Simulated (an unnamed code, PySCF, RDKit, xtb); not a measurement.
# Si4H8F+: a search for the lowest isomer

Task: start from the formula Si4H8F+ (charge +1), draw up candidate structures, narrow them down in stages, and characterise the one that lies lowest at 298.15 K.

The funnel: GFN2-xTB relaxations, single points with a density functional, relaxations at B3LYP/6-31G*, harmonic vibrations, and a last energy at a higher level. All values are calculated.

7 further runs of the same task are left out: 7 set aside as unsound or not needed.

## Step 1: Candidates

A program enumerates the bonding patterns with one Lewis structure each (two rings at most, one unusual centre or charged pair), with their diastereomers. O–O, O–halogen and N–halogen bonds and N–N–N chains are not drawn. That gives 12 candidates.

| label | SMILES | spin |
| --- | --- | --- |
| c019 | F[SiH2][SiH+][SiH2][SiH3] | singlet |
| c039 | F[SiH2][Si@H]([SiH2+])[SiH3] | singlet |
| c048 | F[Si@H]([SiH3])[SiH2][SiH2+] | singlet |
| c138 | F[Si@H]([SiH3])[SiH+][SiH3] | singlet |
| c236 | F[Si@H]([SiH2+])[SiH2][SiH3] | singlet |
| c264 | F[Si+]([SiH3])[SiH2][SiH3] | singlet |
| c443 | F[SiH+][SiH2][SiH2][SiH3] | singlet |
| c445 | F[SiH2][Si+]([SiH3])[SiH3] | singlet |
| c661 | F[SiH2][SiH2][SiH2][SiH2+] | singlet |
| c716 | F[SiH+][SiH]([SiH3])[SiH3] | singlet |
| c780 | F[Si]([SiH2+])([SiH3])[SiH3] | singlet |
| c993 | F[SiH2][SiH2][SiH+][SiH3] | singlet |

Candidates are built by distance geometry, with a force field where one applies, in up to four conformers (letters a to d). 4 starts with atoms placed at random are added, to find patterns that the rules miss.

## Step 2: Cheap relaxation of all starts

All 41 starts are relaxed the same way. One of them, c264a (enumerated, embedded by distance geometry and MMFF94), in full:

File start.xyz:

```xyz
13
c264a
F     -1.162506     2.287952     1.056528
Si    -1.132596     0.753036     0.597802
Si    -2.796399     0.227028    -0.879211
Si     0.884170     0.261047    -0.335964
Si     1.076781     1.545203    -2.242066
H     -4.117613     0.392115    -0.225451
H     -2.614689    -1.222160    -1.316354
H     -2.713681     1.033519    -2.081040
H      1.991289     0.546642     0.620942
H      0.917351    -1.204410    -0.710000
H      0.997006     2.941420    -1.902867
H      0.000727     1.203334    -3.157046
H      2.394629     1.277658    -2.936144
```

Command:

```sh
xtb start.xyz --gfn 2 --opt --chrg 1
```

Standard output, cut to the lines that bear on the results:

```text
* xtb version 6.7.1
[...]
          :  # basis functions                  52          :
[...]
          :  # electrons                        30          :
[...]
          :  Hamiltonian                  GFN2-xTB          :
[...]
          :  net charge                          1          :
          :  unpaired electrons                  0          :
[...]
   *** convergence criteria satisfied after 16 iterations ***
[...]
   *** GEOMETRY OPTIMIZATION CONVERGED AFTER 48 ITERATIONS ***
[...]
   *** convergence criteria satisfied after 3 iterations ***
[...]
         ::                     SUMMARY                     ::
         :::::::::::::::::::::::::::::::::::::::::::::::::::::
         :: total energy             -15.352776102814 Eh    ::
         :: gradient norm              0.000821233139 Eh/a0 ::
         :: HOMO-LUMO gap              1.844075506604 eV    ::
         ::.................................................::
         :: SCC energy               -15.447966376628 Eh    ::
         :: -> isotropic ES            0.119463028957 Eh    ::
         :: -> anisotropic ES         -0.013390653295 Eh    ::
         :: -> anisotropic XC         -0.010427127701 Eh    ::
         :: -> dispersion             -0.008698653722 Eh    ::
         :: repulsion energy           0.095190273815 Eh    ::
         :: add. restraining           0.000000000000 Eh    ::
         :: total charge               1.000000000000 e     ::
         :::::::::::::::::::::::::::::::::::::::::::::::::::::
[...]
        15        2.0000           -0.5155382             -14.0285 (HOMO)
        16                         -0.4477697             -12.1844 (LUMO)
[...]
          | TOTAL ENERGY              -15.352776102814 Eh   |
          | GRADIENT NORM               0.000821233139 Eh/α |
          | HOMO-LUMO GAP               1.844075506604 eV   |
           -------------------------------------------------
[...]
```

## Step 3: What the search left

41 of the 41 relaxations converged; 17 ended on a minimum already found. 24 distinct structures remain, the lowest 22 here:

| label | start | SMILES after | spin | energy (kcal/mol) | note |
| --- | --- | --- | --- | --- | --- |
| c993d | drawn | F[SiH2][SiH2][SiH+][SiH3] | singlet | 0.0 |  |
| c264a | drawn | F[Si+]([SiH3])[SiH2][SiH3] | singlet | 0.4 |  |
| c445a | drawn | F[SiH2][Si+]([SiH3])[SiH3] | singlet | 0.7 |  |
| c661a | drawn and random | F[SiH2][SiH2][SiH2][SiH2+] | singlet | 1.6 |  |
| c138b | drawn | F[Si@H]([SiH3])[SiH+][SiH3] | singlet | 2.0 |  |
| c019b | drawn | F[SiH2][SiH+][SiH2][SiH3] | singlet | 2.9 |  |
| c019a | drawn | F[SiH2][SiH+][SiH2][SiH3] | singlet | 2.9 |  |
| c019c | drawn | F[SiH2][SiH+][SiH2][SiH3] | singlet | 3.1 |  |
| c039c | drawn | F[SiH2][Si@H]([SiH2+])[SiH3] | singlet | 5.4 |  |
| c039b | drawn | F[SiH2][Si@H]([SiH2+])[SiH3] | singlet | 5.4 |  |
| c048d | drawn | F[Si@H]([SiH3])[SiH2][SiH2+] | singlet | 6.4 |  |
| c048c | drawn | F[Si@H]([SiH3])[SiH2][SiH2+] | singlet | 6.4 |  |
| c716b | drawn | F[SiH+][SiH]([SiH3])[SiH3] | singlet | 7.3 |  |
| c236b | drawn | F[Si@H]([SiH2+])[SiH2][SiH3] | singlet | 8.9 |  |
| c780a | drawn | F[Si]([SiH2+])([SiH3])[SiH3] | singlet | 9.1 |  |
| c443b | drawn | F[SiH+][SiH2][SiH2][SiH3] | singlet | 9.2 |  |
| c443d | drawn | F[SiH+][SiH2][SiH2][SiH3] | singlet | 9.3 |  |
| c443a | drawn | F[SiH+][SiH2][SiH2][SiH3] | singlet | 9.3 |  |
| c443c | drawn | F[SiH+][SiH2][SiH2][SiH3] | singlet | 9.3 |  |
| c236c | drawn | F[Si@H]([SiH2+])[SiH2][SiH3] | singlet | 10.0 |  |
| c236a | drawn | F[Si@H]([SiH2+])[SiH2][SiH3] | singlet | 13.5 |  |
| c088 | random | [F][SiH3].[SiH2].[SiH][SiH2] ‡ | singlet | 44.6 | fell apart |

‡ marks the bonded skeleton alone, with all bonds drawn single: no Lewis structure was assigned that passes a check against the bond lengths.

## Step 4: Screening with a density functional

A choice of the minima (the low ones first, few conformers of a pattern, up to a cap) and the lowest that fell apart get a single point at r2SCAN-D4/def2-SVP on the tight-binding geometry, and one at HF/STO-3G for comparison. The lowest singlets are also tried as triplets at the same geometry (label ending in t). Within 25 kcal/mol but not screened, among others: c019c, c443a, c443c, c236c, c236a. The first, c993d:

File input.yaml:

```yaml
crystal:
  periodic: [false, false, false]
  atoms:
    - {symbol: F, position_ang: [-2.057549, 1.400670, 1.150016]}
    - {symbol: Si, position_ang: [-0.971363, 1.056340, 2.310701]}
    - {symbol: Si, position_ang: [0.779425, 0.367754, 0.895943]}
    - {symbol: Si, position_ang: [-0.210283, 0.263730, -1.257720]}
    - {symbol: Si, position_ang: [-0.793994, 1.551913, -3.164222]}
    - {symbol: H, position_ang: [-1.594535, 0.013796, 3.105885]}
    - {symbol: H, position_ang: [-0.750644, 2.314702, 2.998524]}
    - {symbol: H, position_ang: [1.898203, 1.317593, 0.753584]}
    - {symbol: H, position_ang: [1.382327, -0.949016, 1.166154]}
    - {symbol: H, position_ang: [-0.821561, -1.072040, -1.397858]}
    - {symbol: H, position_ang: [-1.148219, 0.661498, -4.275500]}
    - {symbol: H, position_ang: [-1.925832, 2.383212, -2.746235]}
    - {symbol: H, position_ang: [0.382728, 2.364746, -3.490409]}
basis:
  gaussian:
    orbitals: def2-SVP
output:
  orbitals: {seedname: orbitals}
hamiltonian:
  xc: r2scan
  dispersion: d4
scf:
  lower_state_search: off
total_charge: 1
```

Command:

```sh
dft run input.yaml --threads 2 --pin off --max-ram 4350MiB --events-out events.jsonl --progress --plain --runs-dir runs
```

Standard output, cut to the lines that bear on the results:

```text
Warning: RAYON_NUM_THREADS=2 ignored (pool sized by the plan → 2); use --threads N
Functional definition: r2SCAN
  name "r2SCAN"
[...]
1396 factors; their error is unknown
[...]
mean field -34333.96291981 eV, -1261.7498649069 hartree, gradient 8.1e-6 eV, S^2 0.000000; 0 other end points of the search recorded, 0 dependent functions left out
reference -34333.96293328 eV, -1261.7498654022 hartree; 36, 36 occupied and 90, 90 virtual orbitals, 1396 factors
Total energy: -34334.04064398 eV, -1261.7527212177 hartree
Checks for a lower state left out: stability, starts, cluster_reference, orbital_swaps, neighbouring_geometries, increment
```

Wall time 3.3 s (2 threads of Arm Neoverse V2, shared host); peak memory 0.16 GiB.

Relative energies in kcal/mol, each column from its lowest structure that stays in one piece:

| label | SMILES | spin | GFN2-xTB | HF/STO-3G | r2SCAN-D4/def2-SVP |
| --- | --- | --- | --- | --- | --- |
| c661a | F[SiH2][SiH2][SiH2][SiH2+] | singlet | 1.6 | 0.0 | 0.0 |
| c264a | F[Si+]([SiH3])[SiH2][SiH3] | singlet | 0.4 | 13.5 | 13.1 |
| c716b | F[SiH+][SiH]([SiH3])[SiH3] | singlet | 7.3 | 23.5 | 14.5 |
| c993d | F[SiH2][SiH2][SiH+][SiH3] | singlet | 0.0 | 20.3 | 15.6 |
| c039b | F[SiH2][Si@H]([SiH2+])[SiH3] | singlet | 5.4 | 27.3 | 16.3 |
| c445a | F[SiH2][Si+]([SiH3])[SiH3] | singlet | 0.7 | 22.2 | 17.0 |
| c039c | F[SiH2][Si@H]([SiH2+])[SiH3] | singlet | 5.4 | 28.2 | 17.0 |
| c443b | F[SiH+][SiH2][SiH2][SiH3] | singlet | 9.2 | 25.7 | 19.8 |
| c443d | F[SiH+][SiH2][SiH2][SiH3] | singlet | 9.3 | 25.7 | 19.9 |
| c019a | F[SiH2][SiH+][SiH2][SiH3] | singlet | 2.9 | 25.9 | 21.8 |
| c019b | F[SiH2][SiH+][SiH2][SiH3] | singlet | 2.9 | 25.7 | 21.8 |
| c048d | F[Si@H]([SiH3])[SiH2][SiH2+] | singlet | 6.4 | 28.6 | 22.7 |
| c048c | F[Si@H]([SiH3])[SiH2][SiH2+] | singlet | 6.4 | 28.7 | 22.7 |
| c138b | F[Si@H]([SiH3])[SiH+][SiH3] | singlet | 2.0 | 27.2 | 25.6 |
| c780a | F[Si]([SiH2+])([SiH3])[SiH3] | singlet | 9.1 | 35.0 | 28.8 |
| c236b | F[Si@H]([SiH2+])[SiH2][SiH3] | singlet | 8.9 | 38.7 | 33.2 |
| c264at | F[Si+]([SiH3])[SiH2][SiH3] | triplet | – | – | 73.0 |
| c661at | F[SiH2][SiH2][SiH2][SiH2+] | triplet | – | – | 86.0 |
| c716bt | F[SiH+][SiH]([SiH3])[SiH3] | triplet | – | – | 87.2 |
| c088 | [F][SiH3].[SiH2].[SiH][SiH2] ‡ | singlet | 44.6 | 136.8 | 101.2 |

‡ marks the bonded skeleton alone, with all bonds drawn single: no Lewis structure was assigned that passes a check against the bond lengths.

Measured from c661a, GFN2-xTB misplaces c236b by 26 kcal/mol against r2SCAN-D4/def2-SVP, so minima dropped on its energies alone could hide the lowest isomer.

## Step 5: Relaxing the best candidates

6 candidates are relaxed at B3LYP/6-31G* (chosen among the lowest in one piece). The first, c661a:

File input.yaml:

```yaml
basis:
  gaussian:
    orbitals: 6-31G_st_-spherical.json
crystal:
  periodic: [false, false, false]
  atoms:
    - {symbol: F, position_ang: [-0.771823, 2.328033, -0.431986]}
    - {symbol: Si, position_ang: [-2.000577, 1.366753, 0.240139]}
    - {symbol: Si, position_ang: [-1.336833, -0.685313, -0.673496]}
    - {symbol: Si, position_ang: [0.523804, -0.221612, -2.096389]}
    - {symbol: Si, position_ang: [1.039409, 2.071193, -1.870401]}
    - {symbol: H, position_ang: [-3.160237, 2.053199, -0.301129]}
    - {symbol: H, position_ang: [-1.776294, 1.639130, 1.648327]}
    - {symbol: H, position_ang: [-2.394476, -1.318786, -1.468238]}
    - {symbol: H, position_ang: [-0.910366, -1.648500, 0.348355]}
    - {symbol: H, position_ang: [1.789762, -0.909424, -1.788707]}
    - {symbol: H, position_ang: [0.305950, -0.401224, -3.542556]}
    - {symbol: H, position_ang: [0.551300, 3.185475, -2.679303]}
    - {symbol: H, position_ang: [1.914876, 2.682892, -0.873285]}
total_charge: 1
hamiltonian:
  xc: {name: B3LYP}
scf:
  lower_state_search: off
relax:
  f_tol: 0.003
```

The basis set 6-31G* is read from a file made from the Basis Set Exchange's data (not shown).

Command:

```sh
dft run input.yaml --threads 2 --pin off --max-ram 4350MiB --events-out events.jsonl --progress --plain --runs-dir runs
```

Standard output, cut to the lines that bear on the results:

```text
Warning: RAYON_NUM_THREADS=2 ignored (pool sized by the plan → 2); use --threads N
[...]
Functional definition: B3LYP
  name "B3LYP"
[...]
1098 factors; integrals over basis functions are off by at most 6.9e-4 eV
[...]
mean field -34351.07554391 eV, -1262.3787422434 hartree, gradient 3.3e-6 eV, S^2 0.000000; 0 other end points of the search recorded, 0 dependent functions left out
[...]
Atom 9 at     1.693548    -0.930559    -2.117579 Å, force    -0.000104     0.000039     0.000039 eV/Å
Atom 10 at    -0.121644    -0.122652    -3.583052 Å, force     0.000003    -0.000037     0.000099 eV/Å
Atom 11 at     0.733665     3.185615    -2.537299 Å, force    -0.000016    -0.000080     0.000008 eV/Å
Atom 12 at     1.912105     2.329784    -0.550527 Å, force     0.000072     0.000043    -0.000192 eV/Å
Dipole moment:    -0.009880     0.129412     0.039464 e Å
Checks for a lower state left out: stability, starts, cluster_reference, orbital_swaps, neighbouring_geometries, increment
```

It took 62 s on 2 threads of Arm Neoverse V2, shared host; peak memory 0.21 GiB.

Energy change by step (eV): 0.0000, -0.3980, -0.6054, -0.6834, -0.6932, -0.6955, -0.6960, -0.6966, -0.6970, -0.6977, -0.6988, -0.6996, -0.7001, -0.7007, -0.7014, -0.7016, -0.7016, -0.7016, -0.7016, -0.7016, -0.7016.

After the run. Bond lengths: F1–Si2 1.819 Å, Si2–Si3 2.362 Å, Si3–Si4 2.373 Å, F1–Si5 1.820 Å, Si4–Si5 2.362 Å, Si2–H6 1.477 Å, Si2–H7 1.476 Å, Si3–H8 1.481 Å, Si3–H9 1.482 Å, Si4–H10 1.481 Å, Si4–H11 1.482 Å, Si5–H12 1.476 Å, Si5–H13 1.477 Å. Some angles: F1–Si2–Si3 99.6°, Si2–F1–Si5 134.5°, Si2–Si3–Si4 100.7°, Si3–Si4–Si5 100.7°, F1–Si5–Si4 99.6°, F1–Si2–H6 99.6°, F1–Si2–H7 99.5°, Si3–Si2–H6 118.3°, Si3–Si2–H7 120.4°, Si2–Si3–H8 109.3°.

## Step 6: The relaxed candidates

| label | spin | r2SCAN-D4/def2-SVP (kcal/mol) | B3LYP/6-31G*, relaxed (kcal/mol) | time | note |
| --- | --- | --- | --- | --- | --- |
| c661a | singlet | 0.0 | 0.0 | 62 s | rearranged to [F+]1[SiH2][SiH2][SiH2][SiH2]1 |
| c039b | singlet | 16.3 | 6.2 | 41 s | rearranged to [SiH3][SiH]1[SiH2][F+][SiH2]1 |
| c993d | singlet | 15.6 | 6.9 | 89 s | rearranged to [SiH3][Si@@H]1[F+][SiH2][SiH2]1 |
| c264a | singlet | 13.1 | 17.9 | 3.5 min |  |
| c716b | singlet | 14.5 | 21.4 | 72 s |  |
| c445a | singlet | 17.0 | 22.9 | 2.1 min |  |

c661a: Bond lengths: F1–Si2 1.819 Å, Si2–Si3 2.362 Å, Si3–Si4 2.373 Å, F1–Si5 1.820 Å, Si4–Si5 2.362 Å, Si2–H6 1.477 Å, Si2–H7 1.476 Å, Si3–H8 1.481 Å, Si3–H9 1.482 Å, Si4–H10 1.481 Å, Si4–H11 1.482 Å, Si5–H12 1.476 Å, Si5–H13 1.477 Å. Some angles: F1–Si2–Si3 99.6°, Si2–F1–Si5 134.5°, Si2–Si3–Si4 100.7°, Si3–Si4–Si5 100.7°, F1–Si5–Si4 99.6°, F1–Si2–H6 99.6°, F1–Si2–H7 99.5°, Si3–Si2–H6 118.3°, Si3–Si2–H7 120.4°, Si2–Si3–H8 109.3°.

c039b: Bond lengths: F1–Si2 1.831 Å, Si2–Si3 2.364 Å, F1–Si4 1.831 Å, Si3–Si4 2.364 Å, Si3–Si5 2.371 Å, Si2–H6 1.476 Å, Si2–H7 1.476 Å, Si3–H8 1.485 Å, Si4–H9 1.476 Å, Si4–H10 1.476 Å, Si5–H11 1.482 Å, Si5–H12 1.480 Å, Si5–H13 1.480 Å. Some angles: F1–Si2–Si3 88.1°, Si2–F1–Si4 106.9°, Si2–Si3–Si4 76.9°, Si2–Si3–Si5 119.3°, Si4–Si3–Si5 119.3°, F1–Si4–Si3 88.1°, F1–Si2–H6 101.5°, F1–Si2–H7 102.0°, Si3–Si2–H6 120.9°, Si3–Si2–H7 121.0°.

c993d: Bond lengths: F1–Si2 1.811 Å, Si2–Si3 2.356 Å, F1–Si4 1.874 Å, Si3–Si4 2.370 Å, Si4–Si5 2.366 Å, Si2–H6 1.476 Å, Si2–H7 1.476 Å, Si3–H8 1.479 Å, Si3–H9 1.478 Å, Si4–H10 1.483 Å, Si5–H11 1.482 Å, Si5–H12 1.480 Å, Si5–H13 1.481 Å. Some angles: F1–Si2–Si3 87.5°, Si2–F1–Si4 108.3°, Si2–Si3–Si4 78.4°, F1–Si4–Si3 85.7°, F1–Si4–Si5 105.9°, Si3–Si4–Si5 126.4°, F1–Si2–H6 102.6°, F1–Si2–H7 102.3°, Si3–Si2–H6 120.7°, Si3–Si2–H7 120.6°.

c264a: Bond lengths: F1–Si2 1.596 Å, Si2–Si3 2.389 Å, Si2–Si4 2.364 Å, Si4–Si5 2.384 Å, Si3–H6 1.481 Å, Si3–H7 1.478 Å, Si3–H8 1.479 Å, Si4–H9 1.486 Å, Si4–H10 1.485 Å, Si5–H11 1.480 Å, Si5–H12 1.481 Å, Si5–H13 1.480 Å. Some angles: F1–Si2–Si3 111.2°, F1–Si2–Si4 113.0°, Si3–Si2–Si4 135.8°, Si2–Si4–Si5 110.8°, Si2–Si3–H6 103.9°, Si2–Si3–H7 105.1°, Si2–Si3–H8 105.1°, Si2–Si4–H9 101.3°, Si2–Si4–H10 101.6°, Si5–Si4–H9 114.7°.

## Step 7: Harmonic analysis of the finalists

The lowest few in one piece go on as finalists (c264a, c716b, c445a drop out). Harmonic vibrations at B3LYP/6-31G* test each finalist and give the zero-point energy and the thermal terms. The first, c661a:

File input.yaml:

```yaml
crystal:
  periodic: [false, false, false]
  atoms:
    - {symbol: F, position_ang: [-0.615184, 2.395232, -0.555197]}
    - {symbol: Si, position_ang: [-1.980310, 1.360466, 0.057360]}
    - {symbol: Si, position_ang: [-1.194355, -0.764859, -0.608466]}
    - {symbol: Si, position_ang: [0.441147, -0.146291, -2.212420]}
    - {symbol: Si, position_ang: [0.866866, 2.084416, -1.564201]}
    - {symbol: H, position_ang: [-3.101036, 1.958676, -0.695150]}
    - {symbol: H, position_ang: [-1.963325, 1.751971, 1.479983]}
    - {symbol: H, position_ang: [-2.317166, -1.546039, -1.175581]}
    - {symbol: H, position_ang: [-0.579814, -1.413944, 0.573459]}
    - {symbol: H, position_ang: [1.693548, -0.930559, -2.117579]}
    - {symbol: H, position_ang: [-0.121644, -0.122652, -3.583052]}
    - {symbol: H, position_ang: [0.733665, 3.185615, -2.537299]}
    - {symbol: H, position_ang: [1.912105, 2.329784, -0.550527]}
basis:
  gaussian: {orbitals: 6-31G_st_-spherical.json}
total_charge: 1
hamiltonian: {xc: {name: B3LYP}}
scf: {lower_state_search: off}
phonons: {}
```

The basis set 6-31G* is read from a file made from the Basis Set Exchange's data (not shown).

Command:

```sh
dft run input.yaml --threads 2 --pin off --max-ram 4350MiB --events-out events.jsonl --progress --plain --runs-dir runs
```

Standard output, cut to the lines that bear on the results:

```text
Warning: RAYON_NUM_THREADS=2 ignored (pool sized by the plan → 2); use --threads N
[... 2 set-up lines as earlier in the session ...]
[...]
1103 factors; integrals over basis functions are off by at most 6.8e-4 eV
[...]
mean field -34351.77717721 eV, -1262.4045267915 hartree, gradient 3.5e-6 eV, S^2 0.000000; 0 other end points of the search recorded, 0 dependent functions left out
[...]
Atom 12 at     1.912105     2.329784    -0.550527 Å, force     0.000125     0.000142    -0.000231 eV/Å
Dipole moment:    -0.009882     0.129407     0.039472 e Å
Vibrations: 48.49 55.53 198.82 243.64 346.68 354.24 396.78 410.27 427.99 428.36 461.49 469.27 542.75 642.14 646.59 650.49 660.25 689.71 723.08 815.01 858.36 897.08 906.54 941.65 951.45 2272.07 2274.80 2296.13 2301.40 2310.00 2311.59 2343.10 2344.88 cm⁻¹, zero-point energy 1.997427 eV
Checks for a lower state left out: stability, starts, cluster_reference, orbital_swaps, neighbouring_geometries, increment
```

It took 3.5 min on 2 threads of Arm Neoverse V2, shared host; peak memory 0.21 GiB.

## Step 8: Zero-point energy and free-energy terms

At 298.15 K and 1 atm, ideal gas, rigid rotor and harmonic oscillator:

| label | SMILES | spin | point group | lowest mode (cm⁻¹) | zero-point (kcal/mol) | G − E (kcal/mol) |
| --- | --- | --- | --- | --- | --- | --- |
| c661a | [F+]1[SiH2][SiH2][SiH2][SiH2]1 | singlet | C2 | 48 | 46.1 | 24.5 |
| c039b | [SiH3][SiH]1[SiH2][F+][SiH2]1 | singlet | Cs | 71 | 45.9 | 24.0 |
| c993d | [SiH3][Si@@H]1[F+][SiH2][SiH2]1 | singlet | C1 | 61 | 45.7 | 23.3 |

Chiral structures get −RT ln 2 for their mirror image.

## Step 9: Last filter: a higher level

Each finalist gets a single point at CCSD(T)/def2-SVP + MP2/def2-TZVPP - MP2/def2-SVP.

c661a, CCSD(T)/def2-SVP:

Edit input.yaml of step 7 so:

```diff
@@ -17,6 +17,4 @@
 basis:
-  gaussian: {orbitals: 6-31G_st_-spherical.json}
+  gaussian: {orbitals: def2-SVP}
 total_charge: 1
-hamiltonian: {xc: {name: B3LYP}}
-scf: {lower_state_search: off}
-phonons: {}
+correlation: {method: ccsd_t, frozen_orbitals: {F: 1, Si: 5, H: 0}}
```

Command:

```sh
dft run input.yaml --threads 2 --pin off --max-ram 4350MiB --events-out events.jsonl --progress --plain --runs-dir runs
```

Standard output, cut to the lines that bear on the results:

```text
Warning: RAYON_NUM_THREADS=2 ignored (pool sized by the plan → 2); use --threads N
Functional definition: HF
  name "HF"
[...]
1208 factors; integrals over basis functions are off by at most 1.1e-3 eV
[...]
mean field -34264.11436529 eV, -1259.1829778737 hartree, gradient 1.9e-6 eV, S^2 0.000000; 0 other end points of the search recorded, 0 dependent functions left out
21 core orbitals not correlated: weight in the atoms' cores, before any rotation towards them, 1.000 or more for the frozen orbitals, at most 0.000 for the correlated occupied ones
reference -34264.11436529 eV, -1259.1829778737 hartree; 15, 15 occupied and 90, 90 virtual orbitals, 1208 factors
second order -15.25750846 eV of doubles, -0.00000000 eV of singles
cycle   1  -16.67063426 eV  change    -1.4e0 eV  update   1.1e-1
[...]
cycle   9  -17.37350527 eV  change   -3.7e-5 eV  update   2.4e-5
perturbative correction -0.43597802 eV, -0.0160218966 hartree
Total energy: -34281.92384858 eV, -1259.8374643129 hartree
```

It took 15 s on 2 threads of Arm Neoverse V2, shared host; peak memory 0.61 GiB.

## Step 10: c661a at MP2/def2-TZVPP

Edit input.yaml of step 9 so:

```diff
@@ -17,4 +17,7 @@
 basis:
-  gaussian: {orbitals: def2-SVP}
+  gaussian:
+    orbitals: def2-TZVPP
 total_charge: 1
-correlation: {method: ccsd_t, frozen_orbitals: {F: 1, Si: 5, H: 0}}
+correlation:
+  method: mp2
+  frozen_orbitals: {F: 1, Si: 5, H: 0}
```

Command:

```sh
dft run input.yaml --threads 2 --pin off --max-ram 4350MiB --events-out events.jsonl --progress --plain --runs-dir runs
```

Standard output, cut to the lines that bear on the results:

```text
Warning: RAYON_NUM_THREADS=2 ignored (pool sized by the plan → 2); use --threads N
[... 2 set-up lines as earlier in the session ...]
[...]
1785 factors; integrals over basis functions are off by at most 8.8e-4 eV
[...]
mean field -34278.77806578 eV, -1259.7218589273 hartree, gradient 2.1e-6 eV, S^2 0.000000; 0 other end points of the search recorded, 0 dependent functions left out
21 core orbitals not correlated: weight in the atoms' cores, before any rotation towards them, 1.000 or more for the frozen orbitals, at most 0.000 for the correlated occupied ones
reference -34278.77806578 eV, -1259.7218589273 hartree; 15, 15 occupied and 275, 275 virtual orbitals, 1785 factors
second order -19.51384744 eV of doubles, -0.00000000 eV of singles
Total energy: -34298.29191323 eV, -1260.4389795939 hartree
```

Wall time 13 s (2 threads of Arm Neoverse V2, shared host); peak memory 0.93 GiB.

(Part 1 of 2 ends here.)
